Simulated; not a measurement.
# An O vacancy in spinel ZnAl2O4, 55 atoms, charge +2

Aim: let the atoms about the defect relax, then read the frontier levels and the spin by PBEsol.

All numbers are computed with an electronic-structure code (PAW, plane waves).

1 further run of the same task is left out (for a known fault of the program).

**1. The starting cell**

55 atoms (8 Zn, 16 Al, 31 O); a = 8.091 Å, b = 8.091 Å, c = 8.091 Å, α = 90.00°, β = 90.00°, γ = 90.00°. All atoms were shaken off their sites by about 0.02 Å along each axis. Defect site 1: (0.486, 0.486, 0.264). Starting moments add up to 2 μB.

Plan of the steps: (2) PBEsol relaxation at the single k point (¼, ¼, ¼), on 1 × NVIDIA H100 80GB HBM3 with 2 threads of AMD EPYC 7R13.

**2. Relaxation of the positions (PBEsol)**

Contents of in.yaml:

```yaml
crystal:
  lattice:
    - [8.090807, 0.000000, 0.000000]
    - [0.000000, 8.090807, 0.000000]
    - [0.000000, 0.000000, 8.090807]
  atoms:
    - { symbol: Zn, position: [0.874242, 0.374750, 0.377018] }
    - { symbol: Zn, position: [0.373597, 0.877616, 0.370512] }
    - { symbol: Zn, position: [0.372988, 0.376254, 0.878410] }
    - { symbol: Zn, position: [0.123455, 0.121631, 0.121657] }
    - { symbol: Zn, position: [0.873823, 0.869018, 0.873843] }
    - { symbol: Zn, position: [0.627338, 0.627561, 0.125911], spin: 0.5 }
    - { symbol: Zn, position: [0.624486, 0.127725, 0.625690] }
    - { symbol: Zn, position: [0.123675, 0.627380, 0.627318] }
    - { symbol: Al, position: [0.500579, 0.000265, 0.005692] }
    - { symbol: Al, position: [0.748085, 0.242450, 0.995686] }
    - { symbol: Al, position: [0.747081, 0.002345, 0.251992] }
    - { symbol: Al, position: [0.995297, 0.499022, 0.999624] }
    - { symbol: Al, position: [0.245946, 0.746677, 0.002276] }
    - { symbol: Al, position: [0.000011, 0.997768, 0.496194] }
    - { symbol: Al, position: [0.498545, 0.504610, 0.501566], spin: 0.5 }
    - { symbol: Al, position: [0.247700, 0.248417, 0.500106] }
    - { symbol: Al, position: [0.250185, 0.503651, 0.249159], spin: 0.5 }
    - { symbol: Al, position: [0.502465, 0.250164, 0.253140], spin: 0.5 }
    - { symbol: Al, position: [0.750903, 0.749113, 0.496655] }
    - { symbol: Al, position: [0.250991, 0.999592, 0.748369] }
    - { symbol: Al, position: [0.749156, 0.502342, 0.750175] }
    - { symbol: Al, position: [0.003520, 0.747307, 0.249770] }
    - { symbol: Al, position: [0.002644, 0.251205, 0.749123] }
    - { symbol: Al, position: [0.499311, 0.749885, 0.746929] }
    - { symbol: O, position: [0.513538, 0.013222, 0.232598] }
    - { symbol: O, position: [0.734403, 0.237657, 0.237569] }
    - { symbol: O, position: [0.512862, 0.236897, 0.017919] }
    - { symbol: O, position: [0.732771, 0.014047, 0.012351] }
    - { symbol: O, position: [0.012170, 0.513573, 0.234320] }
    - { symbol: O, position: [0.237192, 0.734171, 0.232025] }
    - { symbol: O, position: [0.008570, 0.735415, 0.015743] }
    - { symbol: O, position: [0.236421, 0.514985, 0.011978] }
    - { symbol: O, position: [0.014748, 0.016769, 0.735727] }
    - { symbol: O, position: [0.237350, 0.238455, 0.735301] }
    - { symbol: O, position: [0.015198, 0.233008, 0.514171] }
    - { symbol: O, position: [0.239260, 0.011723, 0.512488] }
    - { symbol: O, position: [0.265981, 0.263857, 0.261931] }
    - { symbol: O, position: [0.487424, 0.268299, 0.481709] }
    - { symbol: O, position: [0.265673, 0.486493, 0.483583] }
    - { symbol: O, position: [0.514640, 0.517317, 0.730505] }
    - { symbol: O, position: [0.733434, 0.737801, 0.735445] }
    - { symbol: O, position: [0.514679, 0.738825, 0.513360] }
    - { symbol: O, position: [0.735371, 0.515411, 0.513366] }
    - { symbol: O, position: [0.764855, 0.763288, 0.261778] }
    - { symbol: O, position: [0.985804, 0.985699, 0.268782] }
    - { symbol: O, position: [0.989835, 0.758684, 0.486254] }
    - { symbol: O, position: [0.761008, 0.986773, 0.490425] }
    - { symbol: O, position: [0.763104, 0.266144, 0.762264] }
    - { symbol: O, position: [0.987266, 0.486096, 0.762518] }
    - { symbol: O, position: [0.982973, 0.264682, 0.987075] }
    - { symbol: O, position: [0.765231, 0.483554, 0.991920] }
    - { symbol: O, position: [0.269671, 0.764196, 0.763449] }
    - { symbol: O, position: [0.486735, 0.986426, 0.768160] }
    - { symbol: O, position: [0.486445, 0.758787, 0.990076] }
    - { symbol: O, position: [0.262993, 0.984146, 0.983317] }
  symmetry: { detect: false }
kpoints:
  mp_grid: { grid: [1, 1, 1], shift: [0.25, 0.25, 0.25] }
hamiltonian:
  xc: pbesol
total_charge: 2
magnetization:
  spin_polarized: true
scf:
  occupations: { method: fermi_dirac, width: 0.01 }
relax:
  f_tol: 0.03
  max_steps: 80
  escape_saddle: false
  adjacent_minimum: "off"
output:
  forces: true
  eigenvalues: true
  populations: true
  charged_corrections: { epsilon: 8.5 }
```

Run with:

```bash
$ dft run in.yaml --threads 2 --pin off --max-ram 20900MiB --runs-dir r --events-out ev --progress --plain --backend cuda --devices 0, --max-vram 18GiB
```

Standard output:

```text
Pseudopotentials: kind: paw
Functional definition: PBEsol
  exchange = pbesol_x
  correlation = pbesol_c
Crystal: 55 atoms, lattice volume = 529.634 Å³
Basis set: ecut = 420 eV, 10395 PW (Γ), exchange–correlation on 120×120×120 points (8 copies of the dense FFT grid, shifted against one another)
Bands: 220, of which v1, the nominal top of the filled ones, is band 164 counted from 1 (163 counted from 0)
Symmetry: 1 space group operations
k-points: 1
Non-local potential: Zn, projectors of the file, l = 0: 2, l = 1: 2, l = 2: 3, l = 3: 1
Non-local potential: Al, projectors of the file, l = 0: 2, l = 1: 2, l = 2: 1
Non-local potential: O, projectors of the file, l = 0: 2, l = 1: 2, l = 2: 1
PAW form: soft (Blöchl's): semilocal exchange-correlation on the pseudo side does not see the compensation charge
PAW frozen core: Zn, regenerated for the run's functional, and the local potential with it (the file was generated under x = pbe(κ = 0.804, μ = 0.2195149727645171), c = pbe(β = 0.06672455060314922))
PAW frozen core: Al, regenerated for the run's functional, and the local potential with it (the file was generated under x = pbe(κ = 0.804, μ = 0.2195149727645171), c = pbe(β = 0.06672455060314922))
PAW frozen core: O, regenerated for the run's functional, and the local potential with it (the file was generated under x = pbe(κ = 0.804, μ = 0.2195149727645171), c = pbe(β = 0.06672455060314922))
PAW one-centre angular grid: Zn, 590 points (default); XC on 64 Gauss nodes
PAW one-centre angular grid: Al, 110 points (default); XC on 64 Gauss nodes
PAW one-centre angular grid: O, 110 points (default); XC on 64 Gauss nodes
Initial density: superposition of atomic densities (chi_scale 0.1, normalization cell, long waves kept (reshape's long-wave potential 0.34 eV rms))
Starting moments: Σ|m| = 2 μB on 4 of 55 sites
Initial wavefunctions: pseudopotential atomic-orbital guess
Functional: x = pbesol(κ = 0.804, μ = 0.12345679012345678), c = pbesol(β = 0.046)
SCF iter   1: F=—  HF=-52134.544679 eV  |F-HF|=—  |Δ(HF+E_count)|=         —  Δρ=6.89e-2 (↑6.35e-2 ↓6.89e-2)  dr2=7.09e1  dr2_m=5.49e-1  M=0.000 μB ∫|m|=0.304 μB  β_m=0.30  ethr=3.10e-3  ⟨swp⟩=6.0  Hψ=1786  notcnv=0  defer=56
preconditioner: auto → Resta (q_TF=auto, 2.519 Å⁻¹)  ε∞=3.9  [insulator: Δε(μ)=2.803 eV  Ē_g=17.103 eV  σ=0.010 eV  W_gap=1.00  n_scr=146 (ndim 8)  ℏωp=29.2 eV  f_vac=0.000  D(μ)=0.00/eV (n_scr^D=0)  ε∞_Penn≈3.9]
spin=Collinear: Resta preconditioning applied to the charge; magnetization (m = ρ↑ − ρ↓) channel mixes plain (no charge-response kernel on spin).
SCF iter   2: F=—  HF=-52116.565010 eV  |F-HF|=—  |Δ(HF+E_count)|=    1.80e1  Δρ=3.75e-2 (↑3.41e-2 ↓3.75e-2)  dr2=2.23e1  dr2_m=2.69e-1  M=0.000 μB ∫|m|=0.260 μB  β_m=0.30  ethr=3.10e-3  ⟨swp⟩=2.0  Hψ=780  notcnv=0  defer=104
SCF iter   3: F=—  HF=-52109.307739 eV  |F-HF|=—  |Δ(HF+E_count)|=    7.26e0  Δρ=1.43e-2 (↑1.43e-2 ↓1.42e-2)  dr2=2.00e0  dr2_m=1.32e-1  M=0.000 μB ∫|m|=0.235 μB  β_m=0.30  ethr=3.10e-3  ⟨swp⟩=3.0  Hψ=676  notcnv=0  defer=104
SCF iter   4: F=—  HF=-52108.530102 eV  |F-HF|=—  |Δ(HF+E_count)|=   7.78e-1  Δρ=4.85e-3 (↑4.13e-3 ↓4.85e-3)  dr2=1.43e-1  dr2_m=6.61e-2  M=0.000 μB ∫|m|=0.188 μB  β_m=0.30  ethr=6.10e-4  ⟨swp⟩=4.0  Hψ=786  notcnv=0  defer=102
SCF iter   5: F=—  HF=-52108.543323 eV  |F-HF|=—  |Δ(HF+E_count)|=   1.32e-2  Δρ=5.25e-3 (↑5.25e-3 ↓3.92e-3)  dr2=1.50e-1  dr2_m=3.33e-2  M=0.000 μB ∫|m|=0.151 μB  β_m=0.30  ethr=4.35e-5  ⟨swp⟩=3.0  Hψ=621  notcnv=0  defer=102
SCF iter   6: F=—  HF=-52108.517842 eV  |F-HF|=—  |Δ(HF+E_count)|=   2.55e-2  Δρ=3.98e-3 (↑3.98e-3 ↓3.03e-3)  dr2=9.04e-2  dr2_m=1.70e-2  M=0.000 μB ∫|m|=0.118 μB  β_m=0.30  ethr=4.35e-5  ⟨swp⟩=1.5  Hψ=511  notcnv=0  defer=102
SCF iter   7: F=—  HF=-52108.507530 eV  |F-HF|=—  |Δ(HF+E_count)|=   1.03e-2  Δρ=1.74e-3 (↑1.74e-3 ↓1.35e-3)  dr2=7.47e-3  dr2_m=8.73e-3  M=0.000 μB ∫|m|=0.092 μB  β_m=0.30  ethr=2.76e-5  ⟨swp⟩=4.0  Hψ=617  notcnv=0  defer=102
Mixer restart at iter 7: flushing history
spin-set hold released at iteration 7 (site moments contracting): the magnetisation degrees of freedom join the quasi-Newton model from the next iteration; the mixer history was flushed
SCF iter   8: F=—  HF=-52108.507244 eV  |F-HF|=—  |Δ(HF+E_count)|=   2.86e-4  Δρ=1.20e-3 (↑1.20e-3 ↓9.76e-4)  dr2=3.23e-3  dr2_m=4.51e-3  M=0.000 μB ∫|m|=0.074 μB  β_m=0.65  ethr=2.28e-6  ⟨swp⟩=1.0  Hψ=338  notcnv=0  defer=102
SCF iter   9: F=—  HF=-52108.508325 eV  |F-HF|=—  |Δ(HF+E_count)|=   1.08e-3  Δρ=1.48e-4 (↑1.48e-4 ↓1.12e-4)  dr2=8.83e-5  dr2_m=5.32e-5  M=0.000 μB ∫|m|=0.018 μB  β_m=0.65  ethr=9.85e-7  ⟨swp⟩=3.0  Hψ=678  notcnv=0  defer=102
SCF iter  10: F=—  HF=-52108.508359 eV  |F-HF|=—  |Δ(HF+E_count)|=   3.42e-5  Δρ=1.07e-4 (↑1.04e-4 ↓1.07e-4)  dr2=8.18e-5  dr2_m=2.14e-5  M=0.000 μB ∫|m|=0.012 μB  β_m=0.70  ethr=6.86e-9  ⟨swp⟩=14.5  Hψ=2872  notcnv=0
SCF iter  11: F=—  HF=-52108.508385 eV  |F-HF|=—  |Δ(HF+E_count)|=   2.58e-5  Δρ=5.41e-5 (↑3.39e-5 ↓5.41e-5)  dr2=1.72e-5  dr2_m=4.03e-6  M=0.000 μB ∫|m|=0.005 μB  β_m=0.73  ethr=6.86e-9  ⟨swp⟩=4.0  Hψ=1740  notcnv=0
SCF iter  12: F=—  HF=-52108.508390 eV  |F-HF|=—  |Δ(HF+E_count)|=   4.63e-6  Δρ=1.74e-5 (↑1.74e-5 ↓1.04e-5)  dr2=1.95e-6  dr2_m=4.36e-7  M=0.000 μB ∫|m|=0.002 μB  β_m=0.69  ethr=5.25e-9  ⟨swp⟩=5.0  Hψ=1420  notcnv=0
SCF iter  13: F=-52108.508390 eV  HF=-52108.508390 eV  |F-HF|=3.57e-9  |Δ(HF+E_count)|=   2.68e-7  Δρ=4.47e-6 (↑4.47e-6 ↓4.18e-6)  dr2=1.38e-7  dr2_m=5.19e-8  M=0.000 μB ∫|m|=0.001 μB  ethr=5.93e-10  ⟨swp⟩=4.0  Hψ=1122  notcnv=0
WARN: the starting moments were not kept: the SCF closed with an absolute magnetisation of 6.5e-4 μB, where they sum to 2 μB in size (4 sites). That is at most 0.1 of that sum. Measured as dr2_m measures the in/out step, that magnetisation stands 1.8e-8 eV from none, at or under the dr2_threshold of 2.3e-5 eV: it is no larger than a step whose dr2_m would equal this threshold. The system may hold [...]
SCF 1 converged in 13 iterations: F = -52108.508390 eV  dr2 = 1.38e-7
relax step   1: F+E_penalty+E_count = -52108.50838984 eV  Δ(F+E_penalty+E_count) = +0.000e0 eV  max|allowed force component| = 3.993e0 eV/Å  Δτ_max = 0.0000 Å  (13 SCF iters, dr2 threshold 2.25e-5 eV, accepted)
[... from here on, the SCF cycles and remarks between the steps are left out ...]
relax step   2: F+E_penalty+E_count = -52110.23065907 eV  Δ(F+E_penalty+E_count) = -1.722e0 eV  max|allowed force component| = 1.850e0 eV/Å  Δτ_max = 0.1470 Å  (7 SCF iters, dr2 threshold 1.00e-4 eV, accepted)
relax step   3: F+E_penalty+E_count = -52110.74751162 eV  Δ(F+E_penalty+E_count) = -5.169e-1 eV  max|allowed force component| = 5.801e-1 eV/Å  Δτ_max = 0.2000 Å  (7 SCF iters, dr2 threshold 1.00e-4 eV, accepted)
relax step   4: F+E_penalty+E_count = -52110.96569604 eV  Δ(F+E_penalty+E_count) = -2.182e-1 eV  max|allowed force component| = 2.058e-1 eV/Å  Δτ_max = 0.1624 Å  (7 SCF iters, dr2 threshold 3.31e-5 eV, accepted)
relax step   5: F+E_penalty+E_count = -52110.98535503 eV  Δ(F+E_penalty+E_count) = -1.966e-2 eV  max|allowed force component| = 1.170e-1 eV/Å  Δτ_max = 0.1169 Å  (7 SCF iters, dr2 threshold 4.16e-6 eV, accepted)
relax step   6: F+E_penalty+E_count = -52110.99352210 eV  Δ(F+E_penalty+E_count) = -8.167e-3 eV  max|allowed force component| = 1.518e-2 eV/Å  Δτ_max = 0.0708 Å  (7 SCF iters, dr2 threshold 1.72e-6 eV, accepted)
relax step   7: F+E_penalty+E_count = -52110.99352219 eV  Δ(F+E_penalty+E_count) = -9.153e-8 eV  max|allowed force component| = 1.521e-2 eV/Å  Δτ_max = 0.0000 Å  (3 SCF iters, accepted)
SCF converged after 3 iterations
Magnetization: 0.0000 μB (164.0000 up, 164.0000 down)
Absolute magnetization: 0.0000 μB (∫|ρ↑−ρ↓|, with the PAW one-centre terms)
Spin contamination: 0.0000 ħ² per cell (⟨S²⟩ above its minimum at these occupations)
Per-site moments (μB) at R_I (Å): [(3.5813057319051724e-9, 0.7990375759491037), (4.0656338494690375e-9, 0.7990795818990364), (4.275013740637621e-9, 0.7988136169315488), (7.195660344637497e-10, 0.7987164395735851), (-8.614033232577626e-9, 0.7947820474517173), (3.6337247780301275e-8, 0.76759176617668), (1.5983515339164137e-9, 0.7984206278432509), (1.6936987668186317e-9, 0.798439542458547), (-3.21305 [...]
Free energy (F): -52110.993522 eV
Harris-Foulkes:  -52110.993522 eV  (|F-HF|=1.32e-8)
Internal energy: -52110.993522 eV  (E = F + TS)
E sigma→0 (E₀):  -52110.993522 eV
Fermi energy:    8.943790 eV
--- Per-component energies (eV) ---
  E_band       = 465.863631
  E_kinetic    = 6954.054664
  E_local      = -25036.371762  (includes V_loc(G=0)·N_el)
  E_nonlocal   = 6604.731245
  E_hartree    = 10077.438996
  E_xc         = -3992.430678
  E_vxc        = -3811.351591  (∫ρ·V_xc dr)
  E_paw        = -26369.517782  (= ΣΔE_a)
  E_vpaw       = -4400.155060  (= ΣTr[D̂ρ^β])
  E_aug_tail   = 0.074708  (compensation charges beyond the density's cutoff)
  E_ewald      = -20356.751902
  E_core_change = 7.778989  (= ΣΔE_core)
  E_smearing   = -0.000000  (= −TS)
  E_closure    = 0.000000  (closes the sum)
  E_deformation_potential = 33.766721  (in the stress; not in F)
  Σ components = -52110.993522   (vs F -52110.993522, Δ=0.00e0)
--- Forces (eV/Å), atoms counted from 1 ---
  atom   1  Zn    -0.00505254    -0.00927442     0.00674928
  atom   2  Zn    -0.00712219    -0.00823356     0.00641744
  atom   3  Zn    -0.00692939    -0.00859644     0.00639221
  atom   4  Zn     0.00343436     0.00642430     0.00187229
  atom   5  Zn     0.00690099     0.00115116    -0.00582806
  atom   6  Zn    -0.01521448    -0.01284558     0.01315803
  atom   7  Zn    -0.00341286     0.00734719    -0.00406832
  atom   8  Zn     0.00461382    -0.00068020    -0.00416675
  atom   9  Al     0.00746303     0.00614372     0.00185902
  atom  10  Al    -0.00803147    -0.00074877     0.00725427
  atom  11  Al    -0.00185788     0.00489129    -0.00702865
  atom  12  Al     0.00604465     0.00613580     0.00121150
  atom  13  Al    -0.00074109    -0.00856135     0.00805355
  atom  14  Al     0.00338940     0.00391076    -0.01118290
  atom  15  Al     0.00264932     0.00356016    -0.01072851
  atom  16  Al     0.00235536     0.00315903    -0.00357825
  atom  17  Al     0.01160139     0.00246311    -0.00274974
  atom  18  Al     0.00422030     0.01260670    -0.00544749
  atom  19  Al    -0.00931624    -0.00866526     0.00020553
  atom  20  Al     0.01062073     0.00381617    -0.00407985
  atom  21  Al    -0.00229344     0.00591562    -0.00529454
  atom  22  Al     0.00442077    -0.00108603    -0.00737267
  atom  23  Al     0.00289843     0.01071394    -0.00368849
  atom  24  Al     0.00756189    -0.00149477    -0.00563798
  atom  25  O     -0.00142845     0.00679354     0.00141769
  atom  26  O     -0.00347823    -0.00031134    -0.01039578
  atom  27  O      0.01165855    -0.00161930     0.00300219
  atom  28  O      0.00922380    -0.00613000    -0.00922542
  atom  29  O      0.00443496     0.00241690     0.00051965
  atom  30  O     -0.00172568    -0.00035701    -0.00941560
  atom  31  O     -0.00463275     0.00683925    -0.00469081
  atom  32  O     -0.00036372     0.01029898    -0.00194621
  atom  33  O     -0.00328492     0.00029616     0.00289491
  atom  34  O     -0.00195515     0.00056496     0.00345519
  atom  35  O     -0.00243238    -0.00074530     0.00324508
  atom  36  O      0.00029978    -0.00390569     0.00013866
  atom  37  O     -0.00446372    -0.00636411     0.00203977
  atom  38  O     -0.00009349    -0.00621925     0.00508156
  atom  39  O     -0.00631512    -0.00091863     0.00673652
  atom  40  O     -0.00082893     0.00211045    -0.00420208
  atom  41  O      0.00494440     0.00720185     0.00521138
  atom  42  O      0.00956049    -0.00158968     0.00350993
  atom  43  O      0.00094808     0.00847522    -0.00041925
  atom  44  O      0.00276864    -0.00089988    -0.00152037
  atom  45  O      0.00409403     0.00183757     0.00164445
  atom  46  O     -0.00989281     0.00009116     0.00784311
  atom  47  O     -0.00089161    -0.00859958     0.01186333
  atom  48  O      0.00296672    -0.01013470     0.01018789
  atom  49  O      0.00375242    -0.00335440    -0.00366014
  atom  50  O     -0.01023389    -0.00915041    -0.00273969
  atom  51  O      0.00014119     0.00158505     0.00259348
  atom  52  O     -0.00832769    -0.00015467     0.00928035
  atom  53  O     -0.00084885     0.00170825    -0.00384744
  atom  54  O     -0.00077148     0.00057371    -0.00182982
  atom  55  O     -0.01108906    -0.00844330     0.00096006
  max |Σ_I F_I| component: 6.20e-5 eV/Å
--- Charged-cell corrections in eV (Makov–Payne, q = +2.000 e, ε = 8.500) ---
  F (periodic)     = -52110.993522  (uncorrected; the corrections below are reported, never added to it)
  E_corr1          = +1.188163  (monopole, q²α_M/2εL)
  F Makov-Payne    = -52109.805360  (F + E_corr1; no measured alignment; for a localised charge, not one spread in a band: unchecked)
--- Band table (eV) ---
  k-point 0 ↑: bands = [... 152 lower levels ..., "6.6006", "6.6514", "6.6746", "6.6881", "6.7146", "6.7515", "6.8048", "6.8975", "6.8994", "6.9663", "7.1002", "7.1716", "10.7159", "12.4039", "13.1613", "13.4600", "13.7458", "14.0363", "14.1423", "14.3064", "14.3912", "14.7255", "14.9976", "15.0833", ... 44 higher levels ...]
[... 1 line left out ...]
--- Relaxed structure (7 steps of the walk, 7 accepted, 0 SCFs on fresh bases) ---
  F+E_penalty+E_count = -52110.99352219 eV   max|allowed force component| = 1.521e-2 eV/Å
  atoms:
    - { symbol: Zn, position: [0.8665782023235872, 0.3709800835369063, 0.37850455318985743] }
    - { symbol: Zn, position: [0.3707650456199747, 0.8667993205341584, 0.3784996295233832] }
[... 3 atoms left out ...]
    - { symbol: Zn, position: [0.6585282127940809, 0.6586478430530027, 0.09145697504261076] }
[... 8 atoms left out ...]
    - { symbol: Al, position: [0.49808915401845255, 0.4982587340875948, 0.5296756483285653] }
[... 1 atom left out ...]
    - { symbol: Al, position: [0.21980976800125487, 0.49819791184165957, 0.2515388641668306] }
    - { symbol: Al, position: [0.49801129999841837, 0.21996982899644937, 0.2515597664525009] }
[... 7 atoms left out ...]
    - { symbol: O, position: [0.7293336489418472, 0.23525681270053858, 0.23686175495429737] }
    - { symbol: O, position: [0.5126090644198246, 0.23549844747531515, 0.02017491679693974] }
[... 9 atoms left out ...]
    - { symbol: O, position: [0.27358651568563064, 0.27376900211674005, 0.25889720709908953] }
    - { symbol: O, position: [0.4907063024023927, 0.2735190706060404, 0.4762438414257643] }
    - { symbol: O, position: [0.2733653544020749, 0.4908856367536417, 0.4762158069653414] }
[... 16 atoms left out ...]
--- Löwdin populations: 55 sites ---
  site symbol       q [e]    m [muB]
     0     Zn     10.4740    -0.0000
     1     Zn     10.4740    -0.0000
[... 3 atoms left out ...]
     5     Zn     10.4984    -0.0000
[... 8 atoms left out ...]
    14     Al      1.7714     0.0000
[... 1 atom left out ...]
    16     Al      1.7687     0.0000
    17     Al      1.7689     0.0000
[... 7 atoms left out ...]
    25      O      6.8673     0.0000
    26      O      6.8671     0.0000
[... 9 atoms left out ...]
    36      O      6.8353    -0.0000
    37      O      6.8355    -0.0000
    38      O      6.8356    -0.0000
[... 16 atoms left out ...]
  spilling = 0.008096 (of n_electrons = 328.000000)
```

It took 11 s on 1 × NVIDIA H100 80GB HBM3 with 2 threads of AMD EPYC 7R13, shared host; peak host memory 1.4 GiB.

The moments did not stay on the atoms that were seeded.

The walk:

| accepted step | energy change (eV) | largest force component (eV/Å) | SCF cycles |
| --- | --- | --- | --- |
| 1 | 0.000 | 3.993 | 13 |
| 2 | -1.722 | 1.850 | 7 |
| 3 | -2.239 | 0.580 | 7 |
| 4 | -2.457 | 0.206 | 7 |
| 5 | -2.477 | 0.117 | 7 |
| 6 | -2.485 | 0.015 | 7 |
| 7 | -2.485 | 0.015 | 3 |

Largest shifts, less the median shift:

| atom | shift (Å) | dx | dy | dz |
| --- | --- | --- | --- | --- |
| Zn6 | 0.450 | 0.253 | 0.251 | -0.275 |
| Al17 | 0.250 | -0.245 | -0.045 | 0.024 |
| Al18 | 0.247 | -0.035 | -0.245 | -0.009 |
| Al15 | 0.237 | -0.003 | -0.052 | 0.232 |
| O40 | 0.166 | -0.008 | -0.030 | 0.163 |
| O25 | 0.116 | 0.000 | -0.111 | 0.033 |
| Zn2 | 0.114 | -0.022 | -0.088 | 0.069 |
| O29 | 0.104 | -0.102 | 0.000 | 0.019 |

The shell about the vacant site (Å):

| atom | before (Å) | after (Å) | own shift (Å) |
| --- | --- | --- | --- |
| Al15 | 1.931 | 2.155 | 0.233 |
| Al18 | 1.915 | 2.158 | 0.247 |
| Al17 | 1.918 | 2.159 | 0.250 |
| Zn6 | 1.965 | 2.417 | 0.452 |
| O37 | 2.531 | 2.431 | 0.104 |
| O38 | 2.492 | 2.431 | 0.067 |
| O39 | 2.518 | 2.432 | 0.093 |
| O43 | 2.863 | 2.834 | 0.052 |

Spacing of the frontier levels at the single k point (¼, ¼, ¼): 3.54 eV (7.172 to 10.716 eV).

**3. Summary of results**

| level | time | top filled to lowest empty (eV) | moment (μB) |
| --- | --- | --- | --- |
| PBEsol, relaxation | 11 s (GPU) | 3.54 | 0.00 |

```
     quantity                             value
   relaxation  7 recorded steps, 2.49 eV gained
largest shift                      0.45 Å (Zn6)
```

**Reading.** Relaxation gains 2.49 eV, with shifts up to 0.45 Å (Zn6).
